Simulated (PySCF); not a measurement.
# C4H12Ge: NMR shieldings, part 2 of 2

PySCF 2.14.0. Atoms count from 0.

## 6. NMR shieldings: PBE0/pcSseg-1 Ge:us-x2c-TZVPall-2c in water, spin-free

The job: settings as JSON, then the geometry in Å.

```
{"job": {"xc": "PBE0", "basis": {"default": "pcSseg-1", "Ge": "us-x2c-TZVPall-2c"}, "rel": "sf", "solvent": "water", "kind": "hnmr"}, "charge": 0, "multiplicity": 1}
C     -0.008053    -1.197615    -1.546050
Ge    -0.000642     0.001545     0.000652
C     -0.059256     1.859177    -0.611860
C     -1.565383    -0.368933     1.116407
C      1.628466    -0.290098     1.045033
H     -0.923082    -1.057615    -2.141772
H      0.033908    -2.250008    -1.226555
H      0.857358    -1.002756    -2.197676
H     -0.068874     2.550228     0.245017
H     -0.964767     2.045376    -1.209250
H      0.817162     2.096407    -1.233645
H     -2.495752    -0.227076     0.545815
H     -1.543013    -1.406885     1.482194
H     -1.591673     0.300845     1.989177
H      1.687144    -1.333320     1.390852
H      2.522297    -0.080092     0.438213
H      1.650988     0.366321     1.928041
```

Level: PBE0/pcSseg-1 Ge:us-x2c-TZVPall-2c GIAO NMR shielding, spin-free X2C, Gaussian nuclei, IEF-PCM water.

Output:

```text
spin-free SCF
coarse grid: 57800 points
cycle   1  E = -2257.9778946603  dE = -7.625e-02  |g| = 6.744e-01  |ddm| = 3.550e+00
cycle   2  E = -2257.9556790675  dE =  2.222e-02  |g| = 7.969e-01  |ddm| = 9.298e-01
cycle   3  E = -2258.0615649733  dE = -1.059e-01  |g| = 3.789e-02  |ddm| = 4.800e-01
cycle   4  E = -2258.0616678192  dE = -1.028e-04  |g| = 2.218e-02  |ddm| = 3.560e-02
cycle   5  E = -2258.0617460733  dE = -7.825e-05  |g| = 3.675e-04  |ddm| = 1.432e-02
cycle   6  E = -2258.0617460974  dE = -2.413e-08  |g| = 1.914e-04  |ddm| = 7.236e-04
final grid: 122336 points
cycle   7  E = -2258.0616758294  dE = -1.602e-07  |g| = 2.656e-04  |ddm| = 3.242e-03
cycle   8  E = -2258.0616758268  dE =  2.604e-09  |g| = 3.545e-04  |ddm| = 5.047e-04
cycle   9  E = -2258.0616758435  dE = -1.674e-08  |g| = 2.238e-05  |ddm| = 2.012e-04
cycle  10  E = -2258.0616758437  dE = -1.241e-10  |g| = 5.218e-06  |ddm| = 3.296e-05
converged SCF energy = -2258.0616758437
check of the scalar solution
cycle   1  E = -2258.0616758437  dE = -2.258e+03  |FDS-SDF| = 5.218e-06
cycle   2  E = -2258.0616758437  dE = -2.001e-11  |FDS-SDF| = 4.011e-06
converged, E = -2258.0616758437

Field gradients (au) and densities at the nuclei (bohr^-3)
atom        Vxx        Vyy        Vzz        centre      nuclear mean
  0 C      0.0171     0.0173    -0.0344        114.430        114.430
  1 Ge    -0.0009    -0.0019     0.0028      28290.948      28276.201
  2 C      0.0170     0.0173    -0.0343        114.430        114.430
  3 C      0.0170     0.0174    -0.0344        114.430        114.430
  4 C      0.0172     0.0173    -0.0345        114.430        114.430
  5 H     -0.1452    -0.1533     0.2984          0.374          0.374
  6 H     -0.1453    -0.1534     0.2988          0.374          0.374
  7 H     -0.1453    -0.1534     0.2987          0.374          0.374
  8 H     -0.1451    -0.1532     0.2983          0.374          0.374
  9 H     -0.1453    -0.1534     0.2987          0.374          0.374
 10 H     -0.1455    -0.1536     0.2991          0.374          0.374
 11 H     -0.1453    -0.1535     0.2988          0.374          0.374
 12 H     -0.1452    -0.1533     0.2985          0.374          0.374
 13 H     -0.1454    -0.1536     0.2991          0.374          0.374
 14 H     -0.1453    -0.1535     0.2988          0.374          0.374
 15 H     -0.1453    -0.1535     0.2988          0.374          0.374
 16 H     -0.1454    -0.1536     0.2990          0.374          0.374
without picture change
  1 Ge                           0.0029                     41208.115

Core orbital energies (eV)
atom   shell        mean    spread
  1 Ge 1s       -11006.301   0.000
  1 Ge 2s        -1390.960   0.000
  1 Ge 3s         -175.512   0.000
  1 Ge 4s          -18.387   0.000
  1 Ge 2p        -1214.341   0.000
  1 Ge 3p         -120.973   0.000
  1 Ge 3d          -31.743   0.070

Shielding tensors (ppm)
atom      isotropic    diamagn.    paramagn.     s11        s22        s33       span
  0 C       184.33      251.22      -66.89     180.08     180.28     192.63      12.55
  1 Ge     1349.71     2771.64    -1421.93    1349.41    1349.55    1350.16       0.75
  2 C       184.37      251.22      -66.85     180.11     180.36     192.64      12.52
  3 C       184.35      251.23      -66.89     180.08     180.34     192.61      12.53
  4 C       184.36      251.24      -66.88     180.10     180.37     192.60      12.50
  5 H        31.06       30.64        0.43      26.17      28.25      38.77      12.59
  6 H        31.06       30.63        0.43      26.18      28.24      38.77      12.59
  7 H        31.06       30.63        0.43      26.17      28.23      38.77      12.60
  8 H        31.06       30.62        0.43      26.16      28.25      38.76      12.59
  9 H        31.06       30.62        0.43      26.17      28.24      38.76      12.60
 10 H        31.06       30.62        0.44      26.17      28.23      38.78      12.61
 11 H        31.06       30.63        0.43      26.17      28.24      38.77      12.60
 12 H        31.06       30.64        0.42      26.17      28.26      38.75      12.58
 13 H        31.07       30.63        0.44      26.18      28.24      38.78      12.61
 14 H        31.07       30.64        0.43      26.17      28.25      38.77      12.60
 15 H        31.06       30.63        0.43      26.17      28.25      38.76      12.59
 16 H        31.06       30.62        0.43      26.17      28.24      38.76      12.59
```

It took 34 s on 1 thread of Arm Neoverse V2, shared host; peak memory 1.3 GiB.

## 7. NMR shieldings: PBE0/pcSseg-1 Ge:us-x2c-TZVPall-2c in dichloromethane, spin–orbit

Settings changed since step 6:

```diff
@@ -1,2 +1,2 @@
-{"job": {"xc": "PBE0", "basis": {"default": "pcSseg-1", "Ge": "us-x2c-TZVPall-2c"}, "rel": "sf", "solvent": "water", "kind": "hnmr"}, "charge": 0, "multiplicity": 1}
+{"job": {"xc": "PBE0", "basis": {"default": "pcSseg-1", "Ge": "us-x2c-TZVPall-2c"}, "rel": "so", "solvent": "dichloromethane", "kind": "hnmr"}, "charge": 0, "multiplicity": 1}
 C     -0.008053    -1.197615    -1.546050
```

Level: PBE0/pcSseg-1 Ge:us-x2c-TZVPall-2c GIAO NMR shielding, X2C with spin-orbit coupling, screened-nuclear two-electron part, Gaussian nuclei, IEF-PCM dichloromethane.

Output:

```text
spin-free SCF
coarse grid: 57800 points
cycle   1  E = -2257.9773600259  dE = -7.577e-02  |g| = 6.749e-01  |ddm| = 3.550e+00
cycle   2  E = -2257.9547238120  dE =  2.264e-02  |g| = 7.983e-01  |ddm| = 9.352e-01
cycle   3  E = -2258.0612913471  dE = -1.066e-01  |g| = 3.732e-02  |ddm| = 4.829e-01
cycle   4  E = -2258.0613879645  dE = -9.662e-05  |g| = 2.220e-02  |ddm| = 3.518e-02
cycle   5  E = -2258.0614664354  dE = -7.847e-05  |g| = 3.615e-04  |ddm| = 1.442e-02
cycle   6  E = -2258.0614664582  dE = -2.279e-08  |g| = 1.266e-04  |ddm| = 5.904e-04
final grid: 122336 points
cycle   7  E = -2258.0613961903  dE = -1.593e-07  |g| = 2.010e-04  |ddm| = 3.226e-03
cycle   8  E = -2258.0613961888  dE =  1.568e-09  |g| = 2.619e-04  |ddm| = 4.204e-04
cycle   9  E = -2258.0613961997  dE = -1.093e-08  |g| = 1.616e-05  |ddm| = 1.602e-04
cycle  10  E = -2258.0613961998  dE = -5.048e-11  |g| = 5.839e-06  |ddm| = 2.512e-05
converged SCF energy = -2258.0613961998
two-component SCF
cycle   1  E = -2258.0247566700  dE = -2.258e+03  |FDS-SDF| = 5.392e+00
cycle   2  E = -2258.1027316128  dE = -7.797e-02  |FDS-SDF| = 6.735e-02
cycle   3  E = -2258.1027751301  dE = -4.352e-05  |FDS-SDF| = 1.397e-03
cycle   4  E = -2258.1027756330  dE = -5.029e-07  |FDS-SDF| = 4.345e-04
cycle   5  E = -2258.1027756530  dE = -1.997e-08  |FDS-SDF| = 2.905e-04
cycle   6  E = -2258.1027756603  dE = -7.306e-09  |FDS-SDF| = 2.675e-05
converged, E = -2258.1027756603

Field gradients (au) and densities at the nuclei (bohr^-3)
atom        Vxx        Vyy        Vzz        centre      nuclear mean
  0 C      0.0172     0.0175    -0.0347        114.430        114.430
  1 Ge    -0.0009    -0.0019     0.0029      28292.294      28277.547
  2 C      0.0172     0.0175    -0.0347        114.430        114.430
  3 C      0.0172     0.0176    -0.0348        114.430        114.430
  4 C      0.0174     0.0175    -0.0348        114.430        114.430
  5 H     -0.1452    -0.1533     0.2984          0.374          0.374
  6 H     -0.1453    -0.1534     0.2988          0.374          0.374
  7 H     -0.1453    -0.1534     0.2987          0.374          0.374
  8 H     -0.1451    -0.1532     0.2983          0.374          0.374
  9 H     -0.1453    -0.1534     0.2987          0.374          0.374
 10 H     -0.1455    -0.1536     0.2991          0.374          0.374
 11 H     -0.1453    -0.1535     0.2988          0.374          0.374
 12 H     -0.1452    -0.1533     0.2985          0.374          0.374
 13 H     -0.1454    -0.1536     0.2991          0.374          0.374
 14 H     -0.1453    -0.1535     0.2988          0.374          0.374
 15 H     -0.1453    -0.1535     0.2988          0.374          0.374
 16 H     -0.1454    -0.1536     0.2990          0.374          0.374
without picture change
  1 Ge                           0.0030                     41207.834

Core orbital energies (eV)
atom   shell        mean    spread
  1 Ge 1s       -11006.177   0.000
  1 Ge 2s        -1390.945   0.000
  1 Ge 3s         -175.518   0.000
  1 Ge 4s          -18.397   0.000
  1 Ge 2p1/2     -1235.624   0.000
  1 Ge 2p3/2     -1203.918   0.000
  1 Ge 3p1/2      -123.883   0.000
  1 Ge 3p3/2      -119.561   0.000
  1 Ge 3d3/2       -32.094   0.000
  1 Ge 3d5/2       -31.525   0.044

Shielding tensors (ppm)
atom      isotropic    diamagn.    paramagn.     s11        s22        s33       span
  0 C       185.59      251.47      -65.88     181.78     181.99     192.99      11.21
  1 Ge     1541.32     2655.51    -1114.19    1541.02    1541.15    1541.78       0.76
  2 C       185.63      251.47      -65.84     181.81     182.06     193.01      11.19
  3 C       185.60      251.48      -65.88     181.78     182.04     192.98      11.19
  4 C       185.61      251.48      -65.87     181.80     182.07     192.97      11.17
  5 H        31.02       30.63        0.39      26.09      28.22      38.75      12.66
  6 H        31.02       30.63        0.39      26.09      28.21      38.75      12.66
  7 H        31.01       30.62        0.39      26.08      28.20      38.75      12.67
  8 H        31.01       30.62        0.40      26.08      28.22      38.74      12.66
  9 H        31.01       30.62        0.40      26.08      28.21      38.75      12.67
 10 H        31.02       30.62        0.40      26.09      28.20      38.77      12.68
 11 H        31.02       30.62        0.40      26.09      28.21      38.75      12.67
 12 H        31.01       30.63        0.38      26.08      28.23      38.73      12.65
 13 H        31.02       30.62        0.40      26.09      28.21      38.77      12.68
 14 H        31.02       30.63        0.39      26.09      28.22      38.75      12.67
 15 H        31.02       30.63        0.39      26.08      28.22      38.75      12.66
 16 H        31.01       30.62        0.40      26.09      28.20      38.75      12.66
```

It took 92 s on 1 thread of Arm Neoverse V2, shared host; peak memory 1.5 GiB.

From this job:

| quantity | value |
| --- | --- |
| energy from spin-orbit coupling | -0.0414 Eh |

## 8. NMR shieldings: PBE0/pcSseg-1 Ge:us-x2c-TZVPall-2c in dichloromethane, spin-free

Settings changed since step 7:

```diff
@@ -1,2 +1,2 @@
-{"job": {"xc": "PBE0", "basis": {"default": "pcSseg-1", "Ge": "us-x2c-TZVPall-2c"}, "rel": "so", "solvent": "dichloromethane", "kind": "hnmr"}, "charge": 0, "multiplicity": 1}
+{"job": {"xc": "PBE0", "basis": {"default": "pcSseg-1", "Ge": "us-x2c-TZVPall-2c"}, "rel": "sf", "solvent": "dichloromethane", "kind": "hnmr"}, "charge": 0, "multiplicity": 1}
 C     -0.008053    -1.197615    -1.546050
```

Level: PBE0/pcSseg-1 Ge:us-x2c-TZVPall-2c GIAO NMR shielding, spin-free X2C, Gaussian nuclei, IEF-PCM dichloromethane.

Output:

```text
spin-free SCF
coarse grid: 57800 points
cycle   1  E = -2257.9773600259  dE = -7.577e-02  |g| = 6.749e-01  |ddm| = 3.550e+00
cycle   2  E = -2257.9547238120  dE =  2.264e-02  |g| = 7.983e-01  |ddm| = 9.352e-01
cycle   3  E = -2258.0612913471  dE = -1.066e-01  |g| = 3.732e-02  |ddm| = 4.829e-01
cycle   4  E = -2258.0613879645  dE = -9.662e-05  |g| = 2.220e-02  |ddm| = 3.518e-02
cycle   5  E = -2258.0614664354  dE = -7.847e-05  |g| = 3.615e-04  |ddm| = 1.442e-02
cycle   6  E = -2258.0614664582  dE = -2.279e-08  |g| = 1.266e-04  |ddm| = 5.904e-04
final grid: 122336 points
cycle   7  E = -2258.0613961903  dE = -1.593e-07  |g| = 2.010e-04  |ddm| = 3.226e-03
cycle   8  E = -2258.0613961888  dE =  1.568e-09  |g| = 2.619e-04  |ddm| = 4.204e-04
cycle   9  E = -2258.0613961997  dE = -1.093e-08  |g| = 1.616e-05  |ddm| = 1.602e-04
cycle  10  E = -2258.0613961998  dE = -5.048e-11  |g| = 5.839e-06  |ddm| = 2.512e-05
converged SCF energy = -2258.0613961998
check of the scalar solution
cycle   1  E = -2258.0613961997  dE = -2.258e+03  |FDS-SDF| = 5.839e-06
cycle   2  E = -2258.0613961998  dE = -1.864e-11  |FDS-SDF| = 4.394e-06
converged, E = -2258.0613961998

Field gradients (au) and densities at the nuclei (bohr^-3)
atom        Vxx        Vyy        Vzz        centre      nuclear mean
  0 C      0.0173     0.0175    -0.0348        114.430        114.430
  1 Ge    -0.0009    -0.0019     0.0029      28290.949      28276.201
  2 C      0.0172     0.0175    -0.0347        114.430        114.430
  3 C      0.0172     0.0176    -0.0348        114.430        114.430
  4 C      0.0174     0.0175    -0.0349        114.430        114.430
  5 H     -0.1452    -0.1533     0.2984          0.374          0.374
  6 H     -0.1453    -0.1534     0.2988          0.374          0.374
  7 H     -0.1453    -0.1534     0.2987          0.374          0.374
  8 H     -0.1451    -0.1532     0.2983          0.374          0.374
  9 H     -0.1453    -0.1534     0.2987          0.374          0.374
 10 H     -0.1455    -0.1536     0.2991          0.374          0.374
 11 H     -0.1453    -0.1535     0.2988          0.374          0.374
 12 H     -0.1452    -0.1533     0.2985          0.374          0.374
 13 H     -0.1454    -0.1536     0.2991          0.374          0.374
 14 H     -0.1453    -0.1535     0.2988          0.374          0.374
 15 H     -0.1453    -0.1535     0.2988          0.374          0.374
 16 H     -0.1454    -0.1536     0.2990          0.374          0.374
without picture change
  1 Ge                           0.0030                     41208.116

Core orbital energies (eV)
atom   shell        mean    spread
  1 Ge 1s       -11006.309   0.000
  1 Ge 2s        -1390.969   0.000
  1 Ge 3s         -175.520   0.000
  1 Ge 4s          -18.398   0.000
  1 Ge 2p        -1214.350   0.000
  1 Ge 3p         -120.981   0.000
  1 Ge 3d          -31.752   0.070

Shielding tensors (ppm)
atom      isotropic    diamagn.    paramagn.     s11        s22        s33       span
  0 C       184.16      251.12      -66.95     179.92     180.13     192.43      12.51
  1 Ge     1349.86     2771.67    -1421.82    1349.55    1349.70    1350.32       0.76
  2 C       184.20      251.12      -66.91     179.96     180.21     192.44      12.49
  3 C       184.18      251.13      -66.95     179.93     180.19     192.42      12.49
  4 C       184.19      251.13      -66.94     179.94     180.22     192.40      12.46
  5 H        31.07       30.63        0.44      26.19      28.25      38.76      12.58
  6 H        31.07       30.62        0.44      26.19      28.24      38.76      12.57
  7 H        31.06       30.62        0.44      26.18      28.24      38.76      12.58
  8 H        31.06       30.61        0.45      26.18      28.25      38.75      12.58
  9 H        31.06       30.61        0.45      26.18      28.24      38.76      12.58
 10 H        31.07       30.61        0.45      26.19      28.23      38.78      12.59
 11 H        31.06       30.62        0.45      26.19      28.24      38.77      12.58
 12 H        31.06       30.63        0.43      26.18      28.26      38.74      12.56
 13 H        31.07       30.62        0.45      26.19      28.24      38.78      12.59
 14 H        31.07       30.63        0.44      26.18      28.26      38.77      12.58
 15 H        31.06       30.62        0.44      26.18      28.25      38.76      12.58
 16 H        31.06       30.61        0.45      26.18      28.24      38.76      12.58
```

Run time: 35 s. Hardware: 1 thread of Arm Neoverse V2, shared host; peak memory 1.2 GiB.

## 9. Shieldings side by side

```
                                                                      run     Ge1     C2     C0     C3     C4   H14   H15  time
                   step 3, PBE0/pcSseg-1 Ge:us-x2c-TZVPall-2c, spin–orbit  1542.1  184.8  184.7  184.7  184.8  31.0  31.0  96 s
                    step 4, PBE0/pcSseg-1 Ge:us-x2c-TZVPall-2c, spin-free  1350.6  183.3  183.3  183.3  183.3  31.1  31.1  34 s
          step 5, PBE0/pcSseg-1 Ge:us-x2c-TZVPall-2c in water, spin–orbit  1541.2  185.8  185.8  185.8  185.8  31.0  31.0  90 s
           step 6, PBE0/pcSseg-1 Ge:us-x2c-TZVPall-2c in water, spin-free  1349.7  184.4  184.3  184.3  184.4  31.1  31.1  34 s
step 7, PBE0/pcSseg-1 Ge:us-x2c-TZVPall-2c in dichloromethane, spin–orbit  1541.3  185.6  185.6  185.6  185.6  31.0  31.0  92 s
 step 8, PBE0/pcSseg-1 Ge:us-x2c-TZVPall-2c in dichloromethane, spin-free  1349.9  184.2  184.2  184.2  184.2  31.1  31.1  35 s
```

## 10. What came out

The summary covers parts 1 to 2.

| quantity | value |
| --- | --- |
| point group | Td |
| rotational constants (main isotopes) | 2.88, 2.88, 2.88 GHz |
| energy from spin-orbit coupling (step 3, PBE0/pcSseg-1 Ge:us-x2c-TZVPall-2c, spin–orbit) | -0.0414 Eh |
| shieldings (step 3, PBE0/pcSseg-1 Ge:us-x2c-TZVPall-2c, spin–orbit) | C0 184.7, Ge1 1542.1, C2 184.8, C3 184.7, C4 184.8 ppm |
| surface potential, least and greatest | -0.28 V and 0.55 V |
| shieldings (step 4, PBE0/pcSseg-1 Ge:us-x2c-TZVPall-2c, spin-free) | C0 183.3, Ge1 1350.6, C2 183.3, C3 183.3, C4 183.3 ppm |
| energy from spin-orbit coupling (step 5, PBE0/pcSseg-1 Ge:us-x2c-TZVPall-2c in water, spin–orbit) | -0.0414 Eh |
| shieldings (step 5, PBE0/pcSseg-1 Ge:us-x2c-TZVPall-2c in water, spin–orbit) | C0 185.8, Ge1 1541.2, C2 185.8, C3 185.8, C4 185.8 ppm |
| shieldings (step 6, PBE0/pcSseg-1 Ge:us-x2c-TZVPall-2c in water, spin-free) | C0 184.3, Ge1 1349.7, C2 184.4, C3 184.3, C4 184.4 ppm |
| energy from spin-orbit coupling (step 7, PBE0/pcSseg-1 Ge:us-x2c-TZVPall-2c in dichloromethane, spin–orbit) | -0.0414 Eh |
| shieldings (step 7, PBE0/pcSseg-1 Ge:us-x2c-TZVPall-2c in dichloromethane, spin–orbit) | C0 185.6, Ge1 1541.3, C2 185.6, C3 185.6, C4 185.6 ppm |
| shieldings (step 8, PBE0/pcSseg-1 Ge:us-x2c-TZVPall-2c in dichloromethane, spin-free) | C0 184.2, Ge1 1349.9, C2 184.2, C3 184.2, C4 184.2 ppm |

What this shows: Over 10 steps the energy fell by 0.140 eV; of the close pairs, C0–H6 changed most, 1.062 to 1.101 Å. No frequency check was run at this level, so the end point may be a saddle. Ge1 moves most between the runs, by 192 ppm; the labels say what changes from run to run.
